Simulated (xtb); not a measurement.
**GFN0-xTB run of C3H7Cl (2-chloropropane)**

Aim: the electronic atomisation energy of C3H7Cl (2-chloropropane) at GFN0-xTB, from 4 runs. 

Program for the calculation: xtb 6.7.1 later snapshot.

6 further runs of the same task are left out: 6 set aside as unsound or not needed.

## (1) The structure to begin with

C3H7Cl: 11 atoms, total charge 0, spin state singlet. SMILES: `CC(C)Cl`. The coordinates come from a GFN2-xTB relaxation.

Bond lengths: C1–C2 1.517 Å, C2–C3 1.517 Å, C2–Cl4 1.801 Å, C1–H5 1.087 Å, C1–H6 1.087 Å, C1–H7 1.088 Å, C2–H8 1.093 Å, C3–H9 1.088 Å, C3–H10 1.088 Å, C3–H11 1.087 Å. Some angles: C1–C2–C3 112.7°, C1–C2–Cl4 108.8°, C3–C2–Cl4 108.8°, C1–C2–H8 110.6°, C3–C2–H8 110.6°, Cl4–C2–H8 105.2°, C2–C1–H5 110.8°, C2–C1–H6 110.4°, C2–C1–H7 109.5°, C2–C3–H9 109.5°.

## (2) Energy and forces at GFN0-xTB

input.inp

```
$chrg 0
$spin 0
$end
```

struc.xyz

```xyz
11

C     -0.49426     0.97368    -0.69223
C     -0.00770    -0.42867    -0.37801
C      0.64494    -0.52850     0.98804
Cl    -1.41153    -1.55546    -0.43284
H     -0.98277     1.00380    -1.66286
H     -1.20220     1.30785     0.06254
H      0.35207     1.65770    -0.70607
H      0.67396    -0.78182    -1.15626
H      1.52058     0.11692     1.02108
H     -0.04994    -0.21575     1.76402
H      0.95685    -1.54976     1.19259
```

Command:

```bash
$ xtb struc.xyz --grad --input input.inp --gfn 0 --json --parallel 1 | tee struc.out
```

The log of the run:

```text
* xtb version 6.7.1
[...]
          :  # basis functions                  36          :
[...]
          :  # electrons                        26          :
[...]
 Zeroth order Hamiltonian       ...        0 min,  0.000 sec ( 15.933%)
[...]
         ::                     SUMMARY                     ::
         :::::::::::::::::::::::::::::::::::::::::::::::::::::
         :: total energy             -14.529491031666 Eh    ::
         :: gradient norm              0.009541215392 Eh/a0 ::
         :: HOMO-LUMO gap              5.892349840993 eV    ::
         ::.................................................::
         :: H0 energy                -14.667034702428 Eh    ::
         :: repulsion energy           0.165531706508 Eh    ::
         :: electrostat energy        -0.025425205235 Eh    ::
         :: -> Gsolv                   0.000000000000 Eh    ::
         ::    -> Gsasa                0.000000000000 Eh    ::
         ::    -> Gshift               0.000000000000 Eh    ::
         :: dispersion energy         -0.002562830511 Eh    ::
         :: short-range corr.          0.000000000000 Eh    ::
         :: add. restraining           0.000000000000 Eh    ::
         :: total charge              -0.000000000000 e     ::
         :::::::::::::::::::::::::::::::::::::::::::::::::::::
[...]
        13        2.0000           -0.4384177             -11.9300 (HOMO)
        14                         -0.2218778              -6.0376 (LUMO)
[...]
          | TOTAL ENERGY              -14.529491031666 Eh   |
          | GRADIENT NORM               0.009541215392 Eh/α |
          | HOMO-LUMO GAP               5.892349840993 eV   |
           -------------------------------------------------
[...]
```

Standard error:

```text
normal termination of xtb
```

Wall time 0.017 s (1 thread of Arm Neoverse V2, shared host).

## (3) The C atom: a single-point energy at GFN0-xTB

input.xyz

```xyz
1

C      0.00000     0.00000     0.00000
```

Run the same way, it converges to -1.87986 Eh (log not shown).

## (4) The Cl atom: the energy at GFN0-xTB

geom.xyz

```xyz
1
Cl
Cl     0.000000     0.000000     0.000000
```

Run the same way, it converges to -4.20497 Eh (log not shown).

## (5) The H atom: the energy at GFN0-xTB

.CHRG

```
0
```

.UHF

```
1
```

geom.xyz

```xyz
1

H      0.00000     0.00000     0.00000
```

Run the same way, it converges to -0.43814 Eh (log not shown).

## (6) Outcome

At GFN0-xTB:

| quantity | value |
| --- | --- |
| molecule: total energy | -14.52949 Eh |
| molecule: dipole moment | 1.96 D |
| molecule: HOMO energy | -11.93 eV |
| molecule: LUMO energy | -6.04 eV |
| molecule: HOMO–LUMO gap | 5.89 eV |
| molecule: dispersion energy | -6.73 kJ/mol |
| molecule: largest force on an atom | 0.273 eV/Å |
| molecule: mean polarisability (D4 model) | 52.4 bohr³ |
| C atom: total energy | -1.87986 Eh |
| C atom: dipole moment | 0.00 D |
| C atom: HOMO energy (partly filled) | -9.80 eV |
| C atom: LUMO energy | -9.80 eV |
| C atom: mean polarisability (D4 model) | 12.3 bohr³ |
| Cl atom: total energy | -4.20497 Eh |
| Cl atom: dipole moment | 0.00 D |
| Cl atom: HOMO energy (partly filled) | -12.37 eV |
| Cl atom: LUMO energy | -1.90 eV |
| Cl atom: mean polarisability (D4 model) | 14.7 bohr³ |
| H atom: total energy | -0.43814 Eh |
| H atom: dipole moment | 0.00 D |
| H atom: HOMO energy (partly filled) | -11.92 eV |
| H atom: mean polarisability (D4 model) | 5.0 bohr³ |
| electronic atomisation energy | 44.027 eV |

In words: The method runs without spin polarisation, so open shells lack the exchange term that lowers high spin: such energies come out too high. The largest force (molecule) is 0.27 eV/Å: the shape isn't a stationary point for this species at this level. Taking the molecule apart into free atoms costs 44.03 eV (4248 kJ/mol), before zero-point energy and without spin-orbit coupling. Tight-binding and semi-empirical models aren't fitted to free atoms, so this value can be far from the true one.
